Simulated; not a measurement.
# ScRu: restoring forces

Aim: deform ScRu (atom 1 (Sc) moved by (0.115, 0.115, 0.115) Å) and compute stress, forces and field gradients with LAPW, PAW and all-electron datasets made for the crystal.

Method: DFT PBE, scalar-relativistic.

### 1 The starting structure

It takes space group Pm-3m (No. 221, cubic). The conventional cell has a = 3.203 Å, b = 3.203 Å, c = 3.203 Å, α = 90.00°, β = 90.00°, γ = 90.00°. Sc (site symmetry m-3m) is surrounded by 8 Ru at 2.77 Å. Ru (site symmetry m-3m) is surrounded by 8 Sc at 2.77 Å.

Coordinates:

```xyz
2
Lattice="3.2030 0.0000 0.0000 0.0000 3.2030 0.0000 0.0000 0.0000 3.2030" Properties=species:S:1:pos:R:3 pbc="T T T"
Sc    1.6015    1.6015    1.6015
Ru    0.0000    0.0000    0.0000
```

Atoms are numbered in the order of the input: Sc1, Ru2.

### 2 After the deformation

Space group Pm-3m before, R3m after.

### 3 LAPW, all electrons

File input.yaml:

```yaml
crystal:
  lattice:
    - [3.203, 0.0, 0.0]
    - [0.0, 3.203, 0.0]
    - [0.0, 0.0, 3.203]
  atoms:
    - { symbol: Sc, position: [0.5360505776, 0.5360505776, 0.5360505776] }
    - { symbol: Ru, position: [0.0, 0.0, 0.0] }
kpoints:
  mp_grid: { grid: [13, 13, 13] }
scf:
  occupations: { method: fermi_dirac, width: 0.05 }
hamiltonian:
  xc: pbe
  pseudopotentials: { kind: all_electron, lapw: { basis_error: 0.001 } }
output:
  forces: true
  stress: true
  eigenvalues: true
```

### 4 Frozen-core PAW

input.yaml, as its differences from that of step 3:

```diff
@@ -14,3 +14,3 @@
   xc: pbe
-  pseudopotentials: { kind: all_electron, lapw: { basis_error: 0.001 } }
+  pseudopotentials: { kind: paw }
 output:
@@ -19 +19,2 @@
   eigenvalues: true
+  efg: { contact_densities: true }
```

### 5 All-electron PAW on datasets made for the crystal

input.yaml, as its differences from that of step 4:

```diff
@@ -14,3 +14,3 @@
   xc: pbe
-  pseudopotentials: { kind: paw }
+  pseudopotentials: { kind: all_electron, datasets: crystal }
 output:
```

(Steps that only read results are left out.)

What does the calculation give? Wanted: pressure; largest shear or deviatoric stress; force on Sc1 along the move.

As calculated:

| quantity | value |
| --- | --- |
| pressure | LAPW 2.53, PAW 2.54, crystal datasets 2.54 GPa |
| largest shear or deviatoric stress (LAPW) | 0.40 GPa |
| force on Sc1 along the move | -1.034 eV/Å |

In words: Sc1 feels a force against its move, a stiffness of 5.17 eV/Å² with all periodic images moving together. No run of the undeformed cell stands beside it, so the pressure holds what the given cell had before the change. PAW: stress within 0.01 GPa of LAPW, forces within 1 meV/Å. Crystal datasets: stress within 0.01 GPa of LAPW, forces within 1 meV/Å.

Run times: 3 timed runs behind this (inputs of 2 atoms) needed 11 to 92 s of wall time each, on one thread (processor not recorded). The program was a development build.
